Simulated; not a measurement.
# F4Zr: vertical energies of changing the electron count from a Python script

What does it cost to change the electron count of F4Zr? Wanted for F4Zr: vertical energies of changing the electron count. SMILES: [F][Zr]([F])([F])[F].

Program: an electronic-structure code, driven from Python. Level of theory: r2SCAN/def2-TZVP. These are calculated values, not measurements.

## Step 1: Starting point

Bond lengths: F1–Zr2 2.499 Å, Zr2–F3 2.294 Å, Zr2–F4 2.237 Å, Zr2–F5 2.226 Å. Angles: F1–Zr2–F3 94.4°, F1–Zr2–F4 105.7°, F1–Zr2–F5 100.1°, F3–Zr2–F4 130.5°, F3–Zr2–F5 103.4°, F4–Zr2–F5 116.3°.

The script holds or builds the structure itself.

## Step 2: Script

ip.py reads:

```python
import dft


def single_point(molecule, charge=0, unpaired=0):
    calc = (
        molecule.calculation()
        .basis(gaussian='def2-TZVP')
        .functional('r2scan')
    )
    if charge:
        calc = calc.charge(charge)
    if unpaired:
        calc = calc.spin('collinear', total=unpaired)
    report = calc.run().report
    if report['published_state_doubts']:
        print('  doubts:', report['published_state_doubts'])
    return report['free_energy_ev']

geometry_ang = [
    ('F', [-0.9841, -0.2094, 1.9872]),
    ('Zr', [0.0364, -0.088, -0.2905]),
    ('F', [2.0256, -1.0317, 0.3554]),
    ('F', [-1.5349, -0.8295, -1.6994]),
    ('F', [0.5069, 2.085, -0.3941]),
]
system = dft.Crystal.molecule()
for symbol, xyz in geometry_ang:
    system = system.atom(symbol, xyz)

parent = single_point(system, 0, 0)
cation = single_point(system, 1, 1)
print(f'E(N)   = {parent:.5f} eV')
print(f'E(N-1) = {cation:.5f} eV  (1 unpaired)')
print(f'vertical ionisation energy {cation - parent:.3f} eV')
```

## Step 3: The input behind the calls

The package turns the script's settings into the engine's input (first run):

```yaml
crystal:
  periodic: [false, false, false]
  atoms:
    - { symbol: F, position_ang: [-0.9841, -0.2094, 1.9872] }
    - { symbol: Zr, position_ang: [0.0364, -0.088, -0.2905] }
    - { symbol: F, position_ang: [2.0256, -1.0317, 0.3554] }
    - { symbol: F, position_ang: [-1.5349, -0.8295, -1.6994] }
    - { symbol: F, position_ang: [0.5069, 2.085, -0.3941] }
basis:
  gaussian:
    orbitals: def2-TZVP
hamiltonian:
  xc: r2scan
```

## Step 4: The run

Started as:

```
python ip.py
```

Output:

```text
E(N)   = -12152.69072 eV
E(N-1) = -12140.18115 eV  (1 unpaired)
vertical ionisation energy 12.510 eV
```

Wall time 47 s (1 thread of AMD EPYC 9R45 (Zen 5), shared host); peak memory 0.47 GiB.

## Step 5: What changed from run to run

The engine's inputs for the other runs:

Run 2, against run 1:

```diff
@@ -13,0 +14,4 @@
+magnetization:
+  spin_polarized: true
+  initial_magnetization: 1.0
+total_charge: 1.0
```

Lines on the test bed's own set-up are left out of the output.

## Step 6: The runs side by side

From the records of these 2 runs:

```tsv
run	system	unpaired or total moment	energy (eV)	<S²>	SCF cycles	CPU time (s)
1	F4Zr	not set	-12152.6907	0.00	12	3.4
2	F4Zr, charge +1	1	-12140.1812	0.77	107	43
```

Totals carry meaning only in balanced differences at one level of theory.

## Step 7: What came out

| quantity | value |
| --- | --- |
| vertical ionisation energy | 12.510 eV |
| runs compared | 2 |

**Reading.** The ionisation energy is a difference of two total energies at the neutral geometry. At this unrelaxed geometry removing an electron costs 12.51 eV. Notes:
- The geometry is a force-field or estimated start, not a minimum of this method, and the basis set is short of its limit. All parts are taken at fixed geometry, without zero-point energy. At an unrelaxed start these energies can be a whole eV from those at the minimum, and a small affinity can change sign.
- def2 sets replace the cores of elements past krypton by effective core potentials.
